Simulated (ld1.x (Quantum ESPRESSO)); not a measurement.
**Zn: generating and testing a PAW potential**

Do these settings give a usable potential? It is generated, then checked for transferability, scattering, ghosts and hardness.

Program: ld1.x (Quantum ESPRESSO) 7.5. Reference atom: LDA (PW92), scalar-relativistic, spherical and spin-unpolarised. All values are calculated.

## 1. Starting point

The settings as typed:

```json
{
  "element": "zinc (Zn, Z = 30)",
  "type": "PAW",
  "frozen core": "[Ne]",
  "valence charge": "20",
  "reference configuration": "3s2 3p6 3d10 4s2 4p0",
  "partial waves": "3s (bound): rcut 0.90, rcutus 1.05 bohr; 4s (bound): rcut 0.90, rcutus 1.05 bohr; 3p (bound): rcut 1.05, rcutus 1.35 bohr; 4p (bound, empty): rcut 1.05, rcutus 1.35 bohr; 3d (bound): rcut 0.95, rcutus 1.20 bohr; 3d channel at 3.8 Ry: rcut 0.95, rcutus 1.20 bohr",
  "local potential": "all-electron potential smoothed inside 1.25 bohr (lloc = -1)",
  "core correction": "not asked for",
  "augmentation charge": "BESSEL, radius 1.00 bohr"
}
```

## 2. The generation run

Input file Zn.in:

```
 &input
   title='Zn', zed=30., rel=1, dft='PW', iswitch=3,
   config='[Ar] 3d10 4s2 4p0',
   nld=3, rlderiv=1.50, eminld=-11.0, emaxld=5.0, deld=0.04
 /
 &inputp
   pseudotype=3, lpaw=.true., tm=.true., lloc=-1, rcloc=1.25,
   nlcc=.false.,
   which_augfun='BESSEL', rmatch_augfun=1.00,
   file_pseudopw='Zn.UPF', file_wfcaegen='ae.wfc', file_wfcncgen='nc.wfc', file_beta='beta', file_chi='chi', file_wfcusgen='us.wfc'
 /
6
3S  1  0   2.00   0.00  0.90  1.05  0.0
4S  2  0   2.00   0.00  0.90  1.05  0.0
3P  2  1   6.00   0.00  1.05  1.35  0.0
4P  3  1   0.00   0.00  1.05  1.35  0.0
3D  3  2  10.00   0.00  0.95  1.20  0.0
3D  3  2   0.00   3.80  0.95  1.20  0.0
 &test
   configts(1)='3s2 3p6 3d10 4s2 4p0'
 /
```

Command:

```console
ld1.x < Zn.in > Zn.out
```

What the program wrote to Zn.out (without the banner and most projector matrices):

```text
     Program LD1 v.7.5
     --------------------------- All-electron run ----------------------------

     Zn
     scalar relativistic calculation

     atomic number is 30.00
     dft =PW   lsd =0 sic =0 latt =0  beta=0.20 tr2=1.0E-14
     Exchange-correlation= PW
                           (   1   4   0   0   0   0   0)
     mesh =1201 r(mesh) =  99.36527 a.u. xmin = -7.00 dx = 0.01250
     1 Ry =  13.60569312 eV, c = 137.03599908

     n l     nl                  e(Ry)          e(Ha)          e(eV)
     1 0     1S 1( 2.00)      -698.7668      -349.3834     -9507.2061
     2 0     2S 1( 2.00)       -84.9771       -42.4885     -1156.1722
     2 1     2P 1( 6.00)       -73.7524       -36.8762     -1003.4524
     3 0     3S 1( 2.00)        -9.4539        -4.7270      -128.6270
     3 1     3P 1( 6.00)        -6.1197        -3.0599       -83.2634
     3 2     3D 1(10.00)        -0.7662        -0.3831       -10.4246
     4 0     4S 1( 2.00)        -0.4571        -0.2286        -6.2195
     4 1     4P 1( 0.00)        -0.0904        -0.0452        -1.2296

     final scf error:  5.8E-15 reached in  34 iterations

     Etot =   -3586.640087 Ry,   -1793.320044 Ha,  -48798.724372 eV

     Ekin =    3642.273398 Ry,    1821.136699 Ha,   49555.654122 eV
     Encl =   -8648.411760 Ry,   -4324.205880 Ha, -117667.636403 eV
     Eh   =    1557.030336 Ry,     778.515168 Ha,   21184.476938 eV
     Exc  =    -137.532062 Ry,     -68.766031 Ha,   -1871.219029 eV

     normalization and overlap integrals

     s(1S/1S) =  1.000000  <r> =   0.0504  <r2> =    0.0034  r(max) =   0.0329
     s(2S/2S) =  1.000000  <r> =   0.2266  <r2> =    0.0606  r(max) =   0.1894
     s(2P/2P) =  1.000000  <r> =   0.1985  <r2> =    0.0483  r(max) =   0.1513
     s(3S/3S) =  1.000000  <r> =   0.6823  <r2> =    0.5385  r(max) =   0.5908
     s(3P/3P) =  1.000000  <r> =   0.7141  <r2> =    0.6034  r(max) =   0.5908
     s(3D/3D) =  1.000000  <r> =   0.9119  <r2> =    1.1331  r(max) =   0.5620
     s(4S/4S) =  1.000000  <r> =   2.6304  <r2> =    8.1232  r(max) =   2.0882
     s(4P/4P) =  1.000000  <r> =   4.1512  <r2> =   21.1518  r(max) =   3.0383

     ------------------------ End of All-electron run ------------------------

     --------------------- Generating PAW atomic setup --------------------

      Generating local potential from pseudized AE potential:
      Matching radius rcloc =   1.2500

      Local pseudo, rcloc= 1.251 Estimated cut-off energy=    15.89 Ry

      Computing core charge for PAW:

       r > 0.31 : true rho core
       r < 0.31 : rho core = a sin(br)/r    a=  87.60  b=   8.42

      Integrated core pseudo-charge :   4.48
      Wfc-us  3S rcutus= 1.050  Estimated cut-off energy=    48.16 Ry
      Wfc-us  4S rcutus= 1.050  Estimated cut-off energy=    96.02 Ry
      Wfc-us  3P rcutus= 1.348  Estimated cut-off energy=    47.26 Ry
      Wfc-us  4P rcutus= 1.348  Estimated cut-off energy=    89.59 Ry
      Wfc-us  3D rcutus= 1.190  Estimated cut-off energy=    81.81 Ry
      Wfc-us  3D rcutus= 1.190  Estimated cut-off energy=   148.18 Ry

     Required augmentation: BESSEL   radius:    1.000000
     Suggested rho cutoff for augmentation:  97.07 Ry

     Estimated PAW energy = -544.408045 Ryd

     The PAW screened D coefficients
     2.26111     1.20515     0.00000     0.00000     0.00000     0.00000
     1.20515     0.27202     0.00000     0.00000     0.00000     0.00000
     0.00000     0.00000    -5.15931    -0.26497     0.00000     0.00000
     0.00000     0.00000    -0.26497    -0.58455     0.00000     0.00000
     0.00000     0.00000     0.00000     0.00000    -2.85362    -2.72291
     0.00000     0.00000     0.00000     0.00000    -2.72291    -8.21226

     The PAW descreened D coefficients (US)
    -1.21380    -0.36863     0.00000     0.00000     0.00000     0.00000
    -0.36863    -0.32426     0.00000     0.00000     0.00000     0.00000
     0.00000     0.00000     2.85096    -1.71111     0.00000     0.00000
     0.00000     0.00000    -1.71111    -1.71810     0.00000     0.00000
     0.00000     0.00000     0.00000     0.00000     2.73282    -2.12799
     0.00000     0.00000     0.00000     0.00000    -2.12799   -11.19306

     ------------------- End of pseudopotential generation -------------------

     [... the all-electron block is printed once more ...]


     Computing logarithmic derivative in   1.49941
     Computing logarithmic derivative in   1.49941
     Computing the partial wave expansion
     R is outside the sphere for l=    0 j= 0.00
     R is outside the sphere for l=    0 j= 0.00
     R is outside the sphere for l=    1 j= 0.00
     R is outside the sphere for l=    1 j= 0.00
     R is outside the sphere for l=    2 j= 0.00
     R is outside the sphere for l=    2 j= 0.00

     ---------------------- Testing the pseudopotential ----------------------

     Zn
     scalar relativistic calculation

     atomic number is 30.00   valence charge is 20.00
     dft = SLA  PW   NOGX NOGC   lsd =0 sic =0 latt =0  beta=0.20 tr2=1.0E-14
     mesh =1201 r(mesh) =  99.36527 xmin = -7.00 dx = 0.01250

     n l     nl             e AE (Ry)        e PS (Ry)    De AE-PS (Ry)
     1 0     3S   1( 2.00)       -9.45391       -9.45393        0.00002
     2 1     3P   1( 6.00)       -6.11975       -6.11974       -0.00001
     3 2     3D   1(10.00)       -0.76619       -0.76618       -0.00001
     2 0     4S   1( 2.00)       -0.45713       -0.45712       -0.00001
     3 1     4P   1( 0.00)       -0.09037       -0.09037       -0.00001

     eps = 4.1E-15  iter =  9

     Etot =   -3586.640087 Ry,   -1793.320044 Ha,  -48798.724372 eV
     Etotps =  -544.408057 Ry,    -272.204029 Ha,   -7407.048959 eV

     Ekin =     503.685273 Ry,     251.842636 Ha,    6852.987250 eV
     Encl =   -1313.176864 Ry,    -656.588432 Ha,  -17866.681425 eV
     Ehrt =     402.615785 Ry,     201.307893 Ha,    5477.866823 eV
     Ecxc =    -137.532251 Ry,     -68.766126 Ha,   -1871.221607 eV

     ---------------------- End of pseudopotential test ----------------------
```

Wall time 2.7 s (1 thread of Neoverse-V1, shared host). This counts the later configuration tests of the new file too.

All-electron and pseudo partial waves u(r) = r·R(r), from the program's wave files:

```tsv
r (bohr)	4p AE	4p PS
0.068	-0.0738	0.0180
0.135	-0.0953	0.0682
0.202	-0.0457	0.1426
0.270	0.0288	0.2309
0.338	0.0954	0.3180
0.405	0.1403	0.3894
0.473	0.1628	0.4366
0.540	0.1653	0.4517
0.608	0.1523	0.4337
0.675	0.1288	0.3865
0.742	0.0981	0.3169
0.810	0.0626	0.2327
0.878	0.0249	0.1449
0.945	-0.0131	0.0629
1.013	-0.0513	-0.0101
1.080	-0.0880	-0.0695
1.148	-0.1238	-0.1178
1.215	-0.1574	-0.1562
1.283	-0.1896	-0.1895
1.350	-0.2193	-0.2193
1.418	-0.2475	-0.2475
1.485	-0.2734	-0.2734
1.553	-0.2977	-0.2977
1.620	-0.3199	-0.3199
1.688	-0.3406	-0.3406
1.755	-0.3593	-0.3593
```

(Continued in part 2 of 2.)
